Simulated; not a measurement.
# KAs6: a trial structure relaxed, part 2 of 3

Where does this trial cell of KAs6 go when cell and atoms are let free?

DFT PBE, scalar-relativistic, plane waves, PAW. Earlier steps stand in the parts before.

### 3 Coarse relaxation

input.yaml

```yaml
crystal:
  lattice:
    - [0.0, 5.83652657, 5.83652657]
    - [5.83652657, 0.0, 5.83652657]
    - [5.83652657, 5.83652657, 0.0]
  atoms:
    - { symbol: K, position: [0.0, 0.0, 0.0] }
    - { symbol: As, position: [0.77897222, 0.22102778, 0.22102778] }
    - { symbol: As, position: [0.22102778, 0.77897222, 0.77897222] }
    - { symbol: As, position: [0.22102778, 0.77897222, 0.22102778] }
    - { symbol: As, position: [0.77897222, 0.22102778, 0.77897222] }
    - { symbol: As, position: [0.22102778, 0.22102778, 0.77897222] }
    - { symbol: As, position: [0.77897222, 0.77897222, 0.22102778] }
basis:
  ecutwfc: 420
kpoints:
  mp_grid: { grid: [4, 4, 4] }
hamiltonian:
  xc: pbe
scf:
  occupations: { method: gaussian, width: 0.1 }
  lower_state_search: "off"
output:
  forces: true
  stress: true
  eigenvalues: true
relax:
  adjacent_minimum: "off"
  f_tol: 0.04
  max_steps: 70
  cell: { stress_tol: 0.4 }
```

The run is started by

```bash
$ dft run input.yaml --threads 1 --pin off --max-ram 2048MiB --backend cpu --events-out ev --progress --plain --runs-dir out
```

The log of the run:

```text
Warning: RAYON_NUM_THREADS=1 ignored (pool sized by the plan → 1); use --threads N
Engine: dft, x86_64-unknown-linux-gnu
Pseudopotentials: kind: paw
Pseudopotential: K, paw, valence charge 9, recommended cutoff 420 eV (normal), K.paw
Pseudopotential: As, paw, valence charge 15, recommended cutoff 420 eV (normal), As.paw
Functional definition: PBE
  parameter kappa = 0.804
  parameter beta = 0.06672455060314922
  exchange = pbe_x(kappa = kappa, mu = beta*pi^2/3)
  correlation = pbe_c(beta = beta)
Crystal: 7 atoms, lattice volume = 397.643 Å³
Basis set: ecut = 420 eV, 7799 PW (Γ), exchange–correlation on 120×120×120 points (8 copies of the dense FFT grid, shifted against one another)
Bands: 60, of which v1, the nominal top of the filled ones, is band 50 counted from 1 (49 counted from 0)
Symmetry: 48 space group operations
Space group: Fm-3m (ITA 225), of the structure as read, at distance tolerance 7.4e-5 Å
k-points: 8 of 64
Non-local potential: K, projectors of the file, l = 0: 3, l = 1: 2, l = 2: 2
Non-local potential: As, projectors of the file, l = 0: 2, l = 1: 2, l = 2: 3, l = 3: 1
PAW form: soft (Blöchl's): semilocal exchange-correlation on the pseudo side does not see the compensation charge
PAW one-centre angular grid: K, 110 points (default); XC on 64 Gauss nodes
PAW one-centre angular grid: As, 590 points (default); XC on 64 Gauss nodes
Initial density: superposition of atomic densities (neutral atoms: chi_scale 0, normalization atom), corrected by the library's trained network
Initial wavefunctions: pseudopotential atomic-orbital guess
Functional: x = pbe(κ = 0.804, μ = 0.2195149727645171), c = pbe(β = 0.06672455060314922)
SCF iter   1: F=—  HF=-30657.182353 eV  |F-HF|=—  |Δ(HF+E_count)|=         —  Δρ=6.98e-3  dr2=3.60e-1  ethr=1.77e-3  ⟨swp⟩=7.2  Hψ=1795  notcnv=0
preconditioner: auto → LDOS  [metal: Δε(μ)=0.007 eV  Ē_g=7.261 eV  σ=0.100 eV  W_gap=0.04  n_scr=64 (ndim 8)  ℏωp=11.3 eV  f_vac=0.356  D(μ)=19.24/eV (n_scr^D=168)  β→1.0]
SCF iter   2: F=—  HF=-30657.113976 eV  |F-HF|=—  |Δ(HF+E_count)|=   6.84e-2  Δρ=5.63e-3  dr2=1.10e-1  ethr=3.63e-4  ⟨swp⟩=2.0  Hψ=744  notcnv=0  defer=16
SCF iter   3: F=—  HF=-30657.104976 eV  |F-HF|=—  |Δ(HF+E_count)|=   9.00e-3  Δρ=6.80e-4  dr2=7.79e-3  ethr=1.11e-4  ⟨swp⟩=2.2  Hψ=535  notcnv=0  defer=16
SCF iter   4: F=—  HF=-30657.105394 eV  |F-HF|=—  |Δ(HF+E_count)|=   4.19e-4  Δρ=1.96e-4  dr2=3.27e-4  ethr=7.87e-6  ⟨swp⟩=3.0  Hψ=884  notcnv=0  defer=16
SCF iter   5: F=—  HF=-30657.105180 eV  |F-HF|=—  |Δ(HF+E_count)|=   2.14e-4  Δρ=8.15e-5  dr2=3.33e-5  ethr=3.30e-7  ⟨swp⟩=2.0  Hψ=865  notcnv=0  defer=16
SCF iter   6: F=—  HF=-30657.105338 eV  |F-HF|=—  |Δ(HF+E_count)|=   1.58e-4  Δρ=2.22e-5  dr2=3.32e-6  ethr=3.37e-8  ⟨swp⟩=2.0  Hψ=866  notcnv=0  defer=16
SCF iter   7: F=—  HF=-30657.105341 eV  |F-HF|=—  |Δ(HF+E_count)|=   2.76e-6  Δρ=1.12e-5  dr2=1.23e-6  ethr=3.36e-9  ⟨swp⟩=3.0  Hψ=1012  notcnv=0  defer=16
SCF iter   8: F=-30657.105341 eV  HF=-30657.105341 eV  |F-HF|=1.92e-8  |Δ(HF+E_count)|=   1.16e-8  Δρ=2.72e-6  dr2=8.35e-8  ethr=1.01e-10  ⟨swp⟩=9.8  Hψ=1795  notcnv=0
SCF 1 converged in 8 iterations: F = -30657.105341 eV  dr2 = 8.35e-8
relax step   1: F+E_penalty+E_count = -30657.10534078 eV  Δ(F+E_penalty+E_count) = +0.000e0 eV  max|allowed force component| = 5.272e-1 eV/Å  Δτ_max = 0.0000 Å  P = -0.643 GPa  Ω = 397.643 Å³  (8 SCF iters, dr2 threshold 1.00e-7 eV, accepted)
Crystal: 7 atoms, lattice volume = 342.215 Å³
Basis set: ecut = 420 eV, 6735 PW (Γ), exchange–correlation on 120×120×120 points (8 copies of the dense FFT grid, shifted against one another)
Initial density: handed on by an earlier stage of this run
Initial wavefunctions: those handed on with the density
iter 1 solved again at ethr=1.94e-4 eV; its pass at ethr=3.10e-3 eV (dr2=1.92e-1 eV) is discarded
SCF iter   1: F=—  HF=-30658.454628 eV  |F-HF|=—  |Δ(HF+E_count)|=         —  Δρ=6.45e-3  dr2=1.97e-1  ethr=1.94e-4  ⟨swp⟩=1.1  Hψ=2100  notcnv=0
preconditioner: auto → LDOS  [metal: Δε(μ)=0.027 eV  Ē_g=7.426 eV  σ=0.100 eV  W_gap=0.15  n_scr=58 (ndim 8)  ℏωp=12.2 eV  f_vac=0.255  D(μ)=13.40/eV (n_scr^D=112)  β→1.0]
SCF iter   2: F=—  HF=-30658.428377 eV  |F-HF|=—  |Δ(HF+E_count)|=   2.63e-2  Δρ=3.80e-3  dr2=8.35e-2  ethr=1.94e-4  ⟨swp⟩=3.0  Hψ=1004  notcnv=0
SCF iter   3: F=—  HF=-30658.407814 eV  |F-HF|=—  |Δ(HF+E_count)|=   2.06e-2  Δρ=6.66e-4  dr2=2.43e-3  ethr=8.43e-5  ⟨swp⟩=2.4  Hψ=784  notcnv=0
SCF iter   4: F=—  HF=-30658.408184 eV  |F-HF|=—  |Δ(HF+E_count)|=   3.70e-4  Δρ=2.62e-4  dr2=2.78e-4  ethr=2.45e-6  ⟨swp⟩=2.2  Hψ=720  notcnv=0
SCF iter   5: F=—  HF=-30658.408271 eV  |F-HF|=—  |Δ(HF+E_count)|=   8.75e-5  Δρ=6.91e-5  dr2=2.60e-5  ethr=2.81e-7  ⟨swp⟩=2.0  Hψ=874  notcnv=0
SCF iter   6: F=—  HF=-30658.408263 eV  |F-HF|=—  |Δ(HF+E_count)|=   8.08e-6  Δρ=2.43e-5  dr2=2.43e-6  ethr=2.62e-8  ⟨swp⟩=2.0  Hψ=880  notcnv=0
SCF iter   7: F=-30658.408264 eV  HF=-30658.408264 eV  |F-HF|=3.87e-8  |Δ(HF+E_count)|=   1.08e-6  Δρ=8.36e-6  dr2=5.84e-7  ethr=7.07e-10  ⟨swp⟩=6.4  Hψ=1941  notcnv=0
SCF 2 converged in 7 iterations: F = -30658.408264 eV  dr2 = 5.84e-7
relax step   2: F+E_penalty+E_count = -30658.40826417 eV  Δ(F+E_penalty+E_count) = -1.303e0 eV  max|allowed force component| = 1.158e0 eV/Å  Δτ_max = 0.1887 Å  P = -1.827 GPa  Ω = 342.215 Å³  energy of the carried Pulay correction = +2.736e-3 eV  (7 SCF iters, dr2 threshold 7.00e-7 eV, accepted)
Crystal: 7 atoms, lattice volume = 304.705 Å³
Basis set: ecut = 420 eV, 5961 PW (Γ), exchange–correlation on 120×120×120 points (8 copies of the dense FFT grid, shifted against one another)
iter 1 solved again at ethr=1.11e-4 eV; its pass at ethr=3.10e-3 eV (dr2=1.09e-1 eV) is discarded
SCF iter   1: F=—  HF=-30660.829097 eV  |F-HF|=—  |Δ(HF+E_count)|=         —  Δρ=6.36e-3  dr2=1.09e-1  ethr=1.11e-4  ⟨swp⟩=1.1  Hψ=2117  notcnv=0
preconditioner: auto → LDOS  [metal: Δε(μ)=0.015 eV  Ē_g=7.603 eV  σ=0.100 eV  W_gap=0.09  n_scr=58 (ndim 8)  ℏωp=12.9 eV  f_vac=0.205  D(μ)=10.02/eV (n_scr^D=64)  β→1.0]
SCF iter   2: F=—  HF=-30660.836307 eV  |F-HF|=—  |Δ(HF+E_count)|=   7.21e-3  Δρ=3.15e-3  dr2=7.95e-2  ethr=1.10e-4  ⟨swp⟩=2.1  Hψ=962  notcnv=0
SCF iter   3: F=—  HF=-30660.814679 eV  |F-HF|=—  |Δ(HF+E_count)|=   2.16e-2  Δρ=7.67e-4  dr2=3.06e-3  ethr=8.03e-5  ⟨swp⟩=2.0  Hψ=625  notcnv=0
SCF iter   4: F=—  HF=-30660.815579 eV  |F-HF|=—  |Δ(HF+E_count)|=   9.00e-4  Δρ=1.71e-4  dr2=1.62e-4  ethr=3.09e-6  ⟨swp⟩=2.0  Hψ=607  notcnv=0
SCF iter   5: F=—  HF=-30660.815684 eV  |F-HF|=—  |Δ(HF+E_count)|=   1.05e-4  Δρ=4.49e-5  dr2=5.63e-6  ethr=1.63e-7  ⟨swp⟩=2.0  Hψ=879  notcnv=0
SCF iter   6: F=—  HF=-30660.815682 eV  |F-HF|=—  |Δ(HF+E_count)|=   1.50e-6  Δρ=1.63e-5  dr2=8.53e-7  ethr=7.07e-10  ⟨swp⟩=8.2  Hψ=2090  notcnv=0
SCF iter   7: F=-30660.815682 eV  HF=-30660.815682 eV  |F-HF|=3.65e-9  |Δ(HF+E_count)|=   9.27e-8  Δρ=4.73e-6  dr2=8.07e-8  ethr=7.07e-10  ⟨swp⟩=5.0  Hψ=1649  notcnv=0
SCF 3 converged in 7 iterations: F = -30660.815682 eV  dr2 = 8.07e-8
relax step   3: F+E_penalty+E_count = -30660.81568192 eV  Δ(F+E_penalty+E_count) = -2.407e0 eV  max|allowed force component| = 2.200e0 eV/Å  Δτ_max = 0.1945 Å  P = -3.570 GPa  Ω = 304.705 Å³  energy of the carried Pulay correction = +4.833e-3 eV  (7 SCF iters, dr2 threshold 7.00e-7 eV, accepted)
[... from here on, the SCF cycles and remarks between the steps are left out ...]
relax step   4: F+E_penalty+E_count = -30664.21000152 eV  Δ(F+E_penalty+E_count) = -3.394e0 eV  max|allowed force component| = 2.922e0 eV/Å  Δτ_max = 0.1948 Å  P = -5.004 GPa  Ω = 279.142 Å³  energy of the carried Pulay correction = +6.396e-3 eV  (8 SCF iters, dr2 threshold 7.00e-7 eV, accepted)
relax step   5: F+E_penalty+E_count = -30667.83343326 eV  Δ(F+E_penalty+E_count) = -3.623e0 eV  max|allowed force component| = 2.996e0 eV/Å  Δτ_max = 0.1958 Å  P = -5.497 GPa  Ω = 265.227 Å³  energy of the carried Pulay correction = +7.298e-3 eV  (8 SCF iters, dr2 threshold 7.00e-7 eV, accepted)
relax step   6: F+E_penalty+E_count = -30670.78806603 eV  Δ(F+E_penalty+E_count) = -2.955e0 eV  max|allowed force component| = 1.771e0 eV/Å  Δτ_max = 0.1952 Å  P = -2.906 GPa  Ω = 252.283 Å³  energy of the carried Pulay correction = +8.170e-3 eV  (7 SCF iters, dr2 threshold 7.00e-7 eV, accepted)
relax step   7: F+E_penalty+E_count = -30671.01075855 eV  Δ(F+E_penalty+E_count) = -2.227e-1 eV  max|allowed force component| = 1.851e0 eV/Å  Δτ_max = 0.1982 Å  P = +4.958 GPa  Ω = 244.942 Å³  energy of the carried Pulay correction = +8.681e-3 eV  (8 SCF iters, dr2 threshold 7.00e-7 eV, accepted)
relax step   8: F+E_penalty+E_count = -30671.44334799 eV  Δ(F+E_penalty+E_count) = -4.326e-1 eV  max|allowed force component| = 4.100e-1 eV/Å  Δτ_max = 0.0669 Å  P = -0.517 GPa  Ω = 262.642 Å³  energy of the carried Pulay correction = +7.469e-3 eV  (7 SCF iters, dr2 threshold 7.00e-7 eV, accepted)
relax step   9: F+E_penalty+E_count = -30671.47632517 eV  Δ(F+E_penalty+E_count) = -3.298e-2 eV  max|allowed force component| = 8.761e-2 eV/Å  Δτ_max = 0.0324 Å  P = -0.033 GPa  Ω = 267.980 Å³  energy of the carried Pulay correction = +7.116e-3 eV  (6 SCF iters, dr2 threshold 7.00e-7 eV, accepted)
relax step  10: F+E_penalty+E_count = -30671.47926553 eV  Δ(F+E_penalty+E_count) = -2.940e-3 eV  max|allowed force component| = 1.382e-2 eV/Å  Δτ_max = 0.0153 Å  P = +0.052 GPa  Ω = 271.995 Å³  energy of the carried Pulay correction = +6.855e-3 eV  (6 SCF iters, dr2 threshold 4.80e-7 eV, accepted)
Basis set: ecut = 420 eV, 5209 PW (Γ), exchange–correlation on 100×100×100 points (8 copies of the dense FFT grid, shifted against one another)
Initial wavefunctions: pseudopotential atomic-orbital guess (no wavefunctions were taken with the density)
iter 1 solved again at ethr=4.30e-7 eV; its pass at ethr=3.10e-3 eV (dr2=4.26e-4 eV) is discarded
SCF iter   1: F=—  HF=-30671.475187 eV  |F-HF|=—  |Δ(HF+E_count)|=         —  Δρ=9.23e-5  dr2=4.40e-6  ethr=4.30e-7  ⟨swp⟩=3.0  Hψ=2831  notcnv=0
preconditioner: auto → LDOS  [metal: Δε(μ)=0.100 eV  Ē_g=9.605 eV  σ=0.100 eV  W_gap=0.45  n_scr=58 (ndim 8)  ℏωp=13.7 eV  f_vac=0.307  D(μ)=8.50/eV (n_scr^D=58)  β→1.0]
SCF iter   2: F=—  HF=-30671.475152 eV  |F-HF|=—  |Δ(HF+E_count)|=   3.48e-5  Δρ=3.03e-5  dr2=1.81e-6  ethr=4.44e-9  ⟨swp⟩=2.0  Hψ=878  notcnv=0
SCF iter   3: F=—  HF=-30671.475142 eV  |F-HF|=—  |Δ(HF+E_count)|=   9.84e-6  Δρ=7.21e-6  dr2=9.48e-8  ethr=1.83e-9  ⟨swp⟩=2.0  Hψ=881  notcnv=0
SCF iter   4: F=—  HF=-30671.475142 eV  |F-HF|=—  |Δ(HF+E_count)|=   1.87e-7  Δρ=1.68e-6  dr2=7.87e-9  ethr=9.57e-11  ⟨swp⟩=2.0  Hψ=877  notcnv=0
SCF iter   5: F=-30671.475142 eV  HF=-30671.475142 eV  |F-HF|=2.17e-9  |Δ(HF+E_count)|=   2.42e-9  Δρ=5.72e-7  dr2=2.91e-9  ethr=4.53e-12  ⟨swp⟩=6.4  Hψ=1884  notcnv=0
SCF 11 converged in 5 iterations: F = -30671.475142 eV  dr2 = 2.91e-9
relax step  11: F+E_penalty+E_count = -30671.47514188 eV  Δ(F+E_penalty+E_count) = +4.124e-3 eV  max|allowed force component| = 1.425e-2 eV/Å  Δτ_max = 0.0000 Å  P = +0.046 GPa  Ω = 271.995 Å³  stress off target by 4.56e-2 GPa  SCF on the basis re-selected at this cell (its energy is not comparable with the rows above)  (5 SCF iters)
basis re-selected at this cell: Δ(F+E_penalty+E_count) = +4.124e-3 eV, ΔP = -0.007 GPa vs the last step (what re-selecting the basis moved, of the pressure what is left beyond the Pulay correction that the steps carried, after the strain that the cell walked since its last selection, with what the two solves' SCF thresholds leave and, on support functions, any second-order correction that the steps lacked; it is no measure of the basis error at this ecutwfc). The dense FFT grid was sized anew with the basis: this SCF ran on 50×50×50 points, the steps before it on 60×60×60, so part of this shift can come from that change (see relax.cell in the input reference). This SCF's stress stands 4.56e-2 GPa from its target on what of the cell is left free (relax.cell.stress_tol is 4.00e-1 GPa) and its largest allowed force component is 1.43e-2 eV/Å (relax.f_tol is 4.00e-2 eV/Å): within both
SCF converged after 5 iterations
Free energy (F): -30671.475142 eV
Harris-Foulkes:  -30671.475142 eV  (|F-HF|=2.17e-9)
Internal energy: -30671.432647 eV  (E = F + TS)
E sigma→0 (E₀):  -30671.453894 eV
Entropy (-TS):   -0.042495 eV (-6.071 meV/atom)
Fermi energy:    4.185986 eV
--- Per-component energies (eV) ---
  E_band       = -2088.751475
  E_kinetic    = 867.144021
  E_local      = -17363.621772  (includes V_loc(G=0)·N_el)
  E_nonlocal   = -4011.386562
  E_hartree    = 8843.161975
  E_xc         = -606.381559
  E_vxc        = -634.262800  (∫ρ·V_xc dr)
  E_paw        = -11790.533965  (= ΣΔE_a)
  E_vpaw       = 1367.058045  (= ΣTr[D̂ρ^β])
  E_aug_tail   = 0.000051  (compensation charges beyond the density's cutoff)
  E_ewald      = -6609.814836
  E_smearing   = -0.042495  (= −TS)
  E_closure    = -0.000000  (closes the sum)
  Σ components = -30671.475142   (vs F -30671.475142, Δ=0.00e0)
--- Forces (eV/Å), atoms counted from 1 ---
  atom   1  K     -0.00000000     0.00000000     0.00000000
  atom   2  As    -0.01425317     0.00000000    -0.00000000
  atom   3  As     0.01425317    -0.00000000     0.00000000
  atom   4  As    -0.00000000    -0.01425317    -0.00000000
  atom   5  As     0.00000000     0.01425317     0.00000000
  atom   6  As     0.00000000    -0.00000000    -0.01425317
  atom   7  As    -0.00000000     0.00000000     0.01425317
  max |Σ_I F_I| component: 5.82e-18 eV/Å
--- Stress (GPa, compression-positive) ---
        0.045559       0.000000       0.000000
        0.000000       0.045559       0.000000
       -0.000000       0.000000       0.045559
  P = ⅓ Tr σ = 0.0456 GPa (0.456 kbar)
--- Band table (eV; the first three rows and the last of 8) ---
  k-point 0: bands = ["-32.0318", "-32.0168", "-32.0168", "-32.0168", "-32.0042", "-32.0042", "-32.0042", "-31.9685", "-31.9685", "-31.9685", "-31.9669", "-31.9669", "-31.9623", "-31.9623", "-31.9623", "-31.9209", "-31.9172", "-31.9172", "-31.9172", "-31.9147", "-31.9147", "-31.8969", "-31.8969", "-31.8969", "-31.8872", "-31.8872", "-31.8822", "-31.8822", "-31.8822", "-31.8609", "-27.1008", "-10.6347", "-10.6347", "-10.6347", "-10.5806", "-6.9872", "-6.9872", "-6.9872", "-4.5769", "-4.5769", "-1.0476", "0.1615", "0.1615", "0.1615", "1.0835", "1.0835", "1.0835", "4.3634", "4.3634", "4.3634", "6.0665", "6.0665", "6.0665", "6.2114", "6.2114", "7.4793", "7.4793", "7.4793", "7.7242", "7.9626"]
  k-point 1: bands = ["-32.0318", "-32.0168", "-32.0168", "-32.0168", "-32.0042", "-32.0042", "-32.0042", "-31.9685", "-31.9685", "-31.9685", "-31.9670", "-31.9670", "-31.9623", "-31.9623", "-31.9623", "-31.9209", "-31.9172", "-31.9172", "-31.9172", "-31.9147", "-31.9147", "-31.8969", "-31.8969", "-31.8969", "-31.8872", "-31.8872", "-31.8822", "-31.8822", "-31.8822", "-31.8610", "-27.1008", "-10.7069", "-10.6339", "-10.6339", "-10.4920", "-7.0473", "-6.9999", "-6.9999", "-4.5689", "-4.5689", "-0.8155", "0.2227", "0.2526", "0.2526", "0.9446", "1.1855", "1.1855", "4.0314", "4.0314", "4.4192", "4.9962", "5.7444", "5.7444", "6.2615", "6.2615", "7.1913", "7.1913", "7.2924", "7.9838", "8.5453"]
  k-point 2: bands = ["-32.0317", "-32.0167", "-32.0167", "-32.0167", "-32.0042", "-32.0041", "-32.0041", "-31.9685", "-31.9685", "-31.9685", "-31.9670", "-31.9670", "-31.9624", "-31.9623", "-31.9623", "-31.9209", "-31.9172", "-31.9172", "-31.9172", "-31.9147", "-31.9147", "-31.8969", "-31.8969", "-31.8969", "-31.8872", "-31.8872", "-31.8823", "-31.8823", "-31.8822", "-31.8610", "-27.1008", "-10.7418", "-10.6330", "-10.6330", "-10.4404", "-7.1064", "-7.0125", "-7.0125", "-4.5611", "-4.5611", "-0.5587", "0.3571", "0.3571", "0.3584", "0.7311", "1.2924", "1.2924", "3.6977", "3.6977", "4.2793", "4.4798", "5.7940", "5.7940", "5.8554", "5.8554", "7.1115", "7.1579", "7.1579", "8.4905", "8.8638"]
  k-point 7: bands = ["-32.0317", "-32.0167", "-32.0167", "-32.0167", "-32.0042", "-32.0042", "-32.0042", "-31.9685", "-31.9685", "-31.9685", "-31.9670", "-31.9670", "-31.9623", "-31.9623", "-31.9623", "-31.9208", "-31.9173", "-31.9172", "-31.9172", "-31.9147", "-31.9147", "-31.8969", "-31.8969", "-31.8969", "-31.8872", "-31.8872", "-31.8823", "-31.8823", "-31.8822", "-31.8610", "-27.1008", "-10.6848", "-10.6363", "-10.6363", "-10.4980", "-7.0442", "-7.0289", "-7.0289", "-4.6800", "-4.5513", "-0.4442", "0.2997", "0.2997", "0.5232", "1.1012", "1.3371", "1.3371", "3.8772", "3.8772", "3.9353", "4.8455", "4.8455", "4.9184", "5.6689", "6.0459", "6.2090", "6.7593", "6.7593", "9.3564", "9.4994"]
--- Relaxed structure (10 steps of the walk, 10 accepted, 1 SCFs on fresh bases) ---
  F+E_penalty+E_count = -30671.47514188 eV   max|allowed force component| = 1.425e-2 eV/Å   (the final SCF, on the basis selected at the relaxed cell)
  cell:  # Å, volume = 271.9952 Å³
    - [1.2674737931827776e-33, 5.142532837610704, 5.142532837610704]
    - [5.142532837610704, 4.076297626316472e-34, 5.142532837610704]
    - [5.142532837610704, 5.142532837610704, -1.7005804159789032e-33]
  atoms:
    - { symbol: K, position: [1.0614945226971598e-18, 1.4011727699602554e-18, -1.0614945226971632e-18] }
    - { symbol: As, position: [0.6806194068381342, 0.3193805931618658, 0.31938059316186584] }
    - { symbol: As, position: [0.31938059316186584, 0.6806194068381342, 0.6806194068381342] }
    - { symbol: As, position: [0.3193805931618658, 0.6806194068381342, 0.31938059316186584] }
    - { symbol: As, position: [0.6806194068381342, 0.31938059316186584, 0.6806194068381342] }
    - { symbol: As, position: [0.3193805931618658, 0.3193805931618658, 0.6806194068381342] }
    - { symbol: As, position: [0.6806194068381342, 0.6806194068381342, 0.31938059316186584] }
```

It took 1.9 min on 1 thread of Intel Xeon Platinum 8259CL at 2.50GHz (Skylake/Cascade Lake), shared host; peak memory 0.74 GiB.

Relaxation path:

| step | E - E(step 1) (eV/cell) | largest force component (eV/Å) | pressure (GPa) | volume (Å³) |
| --- | --- | --- | --- | --- |
| 1 | 0.0000 | 0.5272 | -0.64 | 397.64 |
| 2 | -1.3029 | 1.1577 | -1.83 | 342.22 |
| 3 | -3.7103 | 2.1996 | -3.57 | 304.71 |
| 4 | -7.1047 | 2.9224 | -5.00 | 279.14 |
| 5 | -10.7281 | 2.9960 | -5.50 | 265.23 |
| 6 | -13.6827 | 1.7715 | -2.91 | 252.28 |
| 7 | -13.9054 | 1.8507 | 4.96 | 244.94 |
| 8 | -14.3380 | 0.4100 | -0.52 | 262.64 |
| 9 | -14.3710 | 0.0876 | -0.03 | 267.98 |
| 10 | -14.3739 | 0.0138 | 0.05 | 272.00 |
| 11 | -14.3698 | 0.0143 | 0.05 | 272.00 |

Step 1 is the start. Step 11 repeats the geometry before it on a plane-wave basis chosen anew for that cell, so its energy need not be comparable with the rows above.

Lengths and angles in the start's conventional setting:

|  | before | after | change |
| --- | --- | --- | --- |
| a (Å) | 11.673 | 10.285 | -11.9 % |
| b (Å) | 11.673 | 10.285 | -11.9 % |
| c (Å) | 11.673 | 10.285 | -11.9 % |
| volume (Å³/atom) | 56.81 | 38.86 | -31.6 % |
| shortest distance (Å) | 2.580 | 2.627 | +1.8 % |
| space group (0.01 Å) | Fm-3m | Fm-3m | same |

Forces and stress were held to the start's 48 operations: a distortion of lower symmetry was not tested.

(Part 2 of 3 ends here.)
